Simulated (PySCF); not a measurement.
**Cl⁺: excitation energies in def2-QZVPPD**

Aim: the excitation energy of chlorine from differences of total energies, at each level of theory, and how far each lands from the tabulated value where there is one.

The numbers are computed with PySCF 2.14.0 (unrestricted determinants in a Gaussian basis, no spin-orbit coupling in the energies), except any that are marked as measured or tabulated.

### Step 1. What is computed

| Property | Result |
| --- | --- |
| Element | chlorine (Z = 17) |
| Basis | def2-QZVPPD (10s7p5d2f1g, 79 functions) |
| Hamiltonian | the non-relativistic Hamiltonian (point nucleus) |
| State 1 | Cl⁺: [Ne] 3s1 3p4 3d1, one real determinant (an excited configuration) |
| State 2 | Cl⁺: [Ne] 3s1 3p4 4s1, high-spin 5P determinant (an excited configuration) |
| Needed too, but not shown | Cl⁺ [Ne] 3s2 3p4 (3P) |
| Methods | CCSD(T) |
| Core shells frozen in the correlated runs | valence and next inner shell: 1s2 (for Cl⁺) |

Outer shells as boxes (Hund's rule):

Cl+ [Ne] 3s1 3p4 3d1
```
[Ne] core
3s [↑ ]
3p [↑↓][↑ ][↑ ]
3d [↑ ][  ][  ][  ][  ]
```

Cl+ [Ne] 3s1 3p4 4s1
```
[Ne] core
3s [↑ ]
3p [↑↓][↑ ][↑ ]
4s [↑ ]
```

The runs were made by one driver on top of PySCF. The scripts below give each run's settings (the driver also hands on starting orbitals that pick excited configurations), and the logs come from the driver's own runs. The driver starts from symmetry-adapted Hartree-Fock orbitals, holds the occupation by maximum overlap and uses a logarithmic radial grid for functionals, so a plain start would take other cycles.

The integrals over 79 functions and the set-up took 0.3 s of CPU time.

### Step 2. Cl⁺ [Ne] 3s1 3p4 3d1: CCSD(T) (valence and next inner shell)

CCSD(T) (valence and next inner shell):

Contents of input.py:

```python
from pyscf import gto, scf, dft, mp, cc
import basis_set_exchange as bse
mol = gto.M(atom="Cl 0 0 0", charge=1, spin=4, symmetry="D2h",
            basis=gto.basis.parse(bse.get_basis("def2-QZVPPD", elements=["Cl"], fmt="nwchem")))
mf = scf.UHF(mol)
mf.irrep_nelec = {'Ag': (3, 2), 'B2g': (1, 0), 'B1u': (2, 1), 'B2u': (2, 2), 'B3u': (2, 1)}
mf.kernel()
mycc = cc.CCSD(mf, frozen=1).run()
mycc.ccsd_t()
```

Output:

```text
CC2 = 0
CCSD nocc = (np.int64(9), np.int64(5)), nmo = (78, 78)
frozen orbitals [[0], [0]]
max_cycle = 100
direct = 0
conv_tol = 1e-08
conv_tol_normt = 1e-06
diis_space = 8
diis_start_cycle = 0
Init t2, MP2 energy = -0.293583181402829
Init E_corr(UCCSD) = -0.293583181407599
cycle = 1  E_corr(UCCSD) = -0.311441011225465  dE = -0.0178578298  norm(t1,t2) = 0.0746593
cycle = 2  E_corr(UCCSD) = -0.319021338907199  dE = -0.00758032768  norm(t1,t2) = 0.0474625
cycle = 3  E_corr(UCCSD) = -0.329291951275372  dE = -0.0102706124  norm(t1,t2) = 0.034715
cycle = 4  E_corr(UCCSD) = -0.330213964688167  dE = -0.000922013413  norm(t1,t2) = 0.0176922
cycle = 5  E_corr(UCCSD) = -0.333009659888647  dE = -0.0027956952  norm(t1,t2) = 0.0103156
cycle = 6  E_corr(UCCSD) = -0.332559220465855  dE = 0.000450439423  norm(t1,t2) = 0.00323347
cycle = 7  E_corr(UCCSD) = -0.332698541230972  dE = -0.000139320765  norm(t1,t2) = 0.00126247
cycle = 8  E_corr(UCCSD) = -0.332774951805555  dE = -7.64105746e-05  norm(t1,t2) = 0.000440775
cycle = 9  E_corr(UCCSD) = -0.332734129327928  dE = 4.08224776e-05  norm(t1,t2) = 0.000216735
cycle = 10  E_corr(UCCSD) = -0.332757429739529  dE = -2.33004116e-05  norm(t1,t2) = 7.49452e-05
cycle = 11  E_corr(UCCSD) = -0.332752836568701  dE = 4.59317083e-06  norm(t1,t2) = 2.06869e-05
cycle = 12  E_corr(UCCSD) = -0.332752703892559  dE = 1.32676142e-07  norm(t1,t2) = 5.75493e-06
cycle = 13  E_corr(UCCSD) = -0.332752681952799  dE = 2.19397599e-08  norm(t1,t2) = 1.6478e-06
cycle = 14  E_corr(UCCSD) = -0.332752684967483  dE = -3.01468356e-09  norm(t1,t2) = 5.7498e-07
UCCSD converged
E(UCCSD) = -458.4803563552803  E_corr = -0.3327526849674828
UCCSD(T) correction = -0.0159684492690554
```

CPU time 27 s on a shared host, the integrals not counted.

CCSD correlation -0.33275 hartree, triples -0.01597; total -458.496325. T1 = 0.009, largest double amplitude 0.155.

The real determinant used has ⟨L²⟩ near 8 against 12 for a pure F term, so it mixes terms. A double-excitation amplitude exceeds 0.15, a sign of near-degeneracy.

### Step 3. Cl⁺ [Ne] 3s1 3p4 4s1, at CCSD(T) (valence and next inner shell)

CCSD(T) (valence and next inner shell):

input.py: that of step 2 with these lines changed.

```diff
@@ -5,3 +5,3 @@
 mf = scf.UHF(mol)
-mf.irrep_nelec = {'Ag': (3, 2), 'B2g': (1, 0), 'B1u': (2, 1), 'B2u': (2, 2), 'B3u': (2, 1)}
+mf.irrep_nelec = {'Ag': (4, 2), 'B1u': (2, 1), 'B2u': (2, 2), 'B3u': (2, 1)}
 mf.kernel()
```

Output:

```text
CC2 = 0
CCSD nocc = (np.int64(9), np.int64(5)), nmo = (78, 78)
frozen orbitals [[0], [0]]
max_cycle = 100
direct = 0
conv_tol = 1e-08
conv_tol_normt = 1e-06
diis_space = 8
diis_start_cycle = 0
Init t2, MP2 energy = -0.30345189216759
Init E_corr(UCCSD) = -0.303451892179122
cycle = 1  E_corr(UCCSD) = -0.32655192365661  dE = -0.0231000315  norm(t1,t2) = 0.254354
cycle = 2  E_corr(UCCSD) = -0.346022893381903  dE = -0.0194709697  norm(t1,t2) = 0.49769
cycle = 3  E_corr(UCCSD) = -0.319538561157213  dE = 0.0264843322  norm(t1,t2) = 0.977685
cycle = 4  E_corr(UCCSD) = -0.329759833287443  dE = -0.0102212721  norm(t1,t2) = 0.109223
cycle = 5  E_corr(UCCSD) = -0.328356426374967  dE = 0.00140340691  norm(t1,t2) = 0.0974335
cycle = 6  E_corr(UCCSD) = -0.328892789100272  dE = -0.000536362725  norm(t1,t2) = 0.152913
cycle = 7  E_corr(UCCSD) = -0.328108522901515  dE = 0.000784266199  norm(t1,t2) = 0.110203
cycle = 8  E_corr(UCCSD) = -0.328394497121845  dE = -0.00028597422  norm(t1,t2) = 0.0168005
cycle = 9  E_corr(UCCSD) = -0.328541030817681  dE = -0.000146533696  norm(t1,t2) = 0.0102846
cycle = 10  E_corr(UCCSD) = -0.328639700881233  dE = -9.86700636e-05  norm(t1,t2) = 0.00403659
[... 8 lines left out ...]
cycle = 19  E_corr(UCCSD) = -0.328631948822544  dE = -4.11952987e-07  norm(t1,t2) = 5.72871e-06
cycle = 20  E_corr(UCCSD) = -0.328631824914357  dE = 1.23908187e-07  norm(t1,t2) = 2.36923e-06
cycle = 21  E_corr(UCCSD) = -0.328631819696249  dE = 5.21810795e-09  norm(t1,t2) = 1.65557e-06
cycle = 22  E_corr(UCCSD) = -0.328631820570585  dE = -8.74336159e-10  norm(t1,t2) = 1.96008e-06
cycle = 23  E_corr(UCCSD) = -0.328631798419135  dE = 2.21514503e-08  norm(t1,t2) = 1.3572e-06
cycle = 24  E_corr(UCCSD) = -0.328631817371463  dE = -1.8952328e-08  norm(t1,t2) = 1.46748e-06
cycle = 25  E_corr(UCCSD) = -0.328631774782927  dE = 4.25885353e-08  norm(t1,t2) = 1.60765e-06
cycle = 26  E_corr(UCCSD) = -0.328631742006048  dE = 3.27768798e-08  norm(t1,t2) = 6.24593e-07
cycle = 27  E_corr(UCCSD) = -0.328631719904502  dE = 2.21015458e-08  norm(t1,t2) = 4.36817e-07
cycle = 28  E_corr(UCCSD) = -0.328631718651832  dE = 1.25267019e-09  norm(t1,t2) = 3.93093e-07
UCCSD converged
E(UCCSD) = -458.4527843141248  E_corr = -0.3286317186518317
UCCSD(T) correction = -0.0155873039358609
```

It used 39 s of CPU time after the integrals (shared host).

CCSD correlation -0.32863 hartree, triples -0.01559; total -458.468372. T1 = 0.013, largest double amplitude 0.173.

A double-excitation amplitude exceeds 0.15, a sign of near-degeneracy.

### Step 4. The energy differences

Excitation energy: Cl⁺ [Ne] 3s2 3p4 (3P) → Cl⁺ [Ne] 3s1 3p4 3d1 (high-spin determinant).

```
                                method  value (eV)  less CCSD(T) (valence and next inner shell) (eV)
                                   UHF      24.753                                            +0.085
    MP2 (valence and next inner shell)      25.429                                            +0.761
SCS-MP2 (valence and next inner shell)      25.606                                            +0.937
   CCSD (valence and next inner shell)      24.913                                            +0.245
CCSD(T) (valence and next inner shell)      24.668                                            +0.000
```

The coupled-cluster amplitudes are large for Cl+, so a single reference is strained.

Excitation energy: Cl⁺ [Ne] 3s2 3p4 (3P) → Cl⁺ [Ne] 3s1 3p4 4s1 (5P).

```
                                method  value (eV)  less CCSD(T) (valence and next inner shell) (eV)
                                   UHF      25.391                                            -0.038
    MP2 (valence and next inner shell)      25.799                                            +0.370
SCS-MP2 (valence and next inner shell)      25.986                                            +0.557
   CCSD (valence and next inner shell)      25.664                                            +0.235
CCSD(T) (valence and next inner shell)      25.429                                            +0.000
```

A first-order spin-orbit estimate (lowest level to lowest level, LS coupling) adds -0.006 eV. The coupled-cluster amplitudes are large for Cl+, so a single reference is strained.

The differences also use runs on Cl⁺ [Ne] 3s2 3p4 (3P), which are not shown here. The runs at UHF, MP2 (valence and next inner shell) are not shown; their differences are listed all the same.

### Step 5. What came out

```
                                 quantity                                                         value
excitation energy, Cl⁺ → [Ne] 3s1 3p4 3d1  UHF 24.753, CCSD(T) (valence and next inner shell) 24.668 eV
excitation energy, Cl⁺ → [Ne] 3s1 3p4 4s1  UHF 25.391, CCSD(T) (valence and next inner shell) 25.429 eV
```

Each level's miss (mean over 2 differences):

```csv
method,mean absolute miss against CCSD(T) (valence and next inner shell) (eV)
UHF,0.061
MP2 (valence and next inner shell),0.566
SCS-MP2 (valence and next inner shell),0.747
CCSD (valence and next inner shell),0.240
CCSD(T) (valence and next inner shell),0.000
```

For the first difference the methods span 0.937 eV, from CCSD(T) (valence and next inner shell) (24.668) to SCS-MP2 (valence and next inner shell) (25.606). No reference value is at hand in this session. All values hold for this basis alone; no basis-set limit was taken.
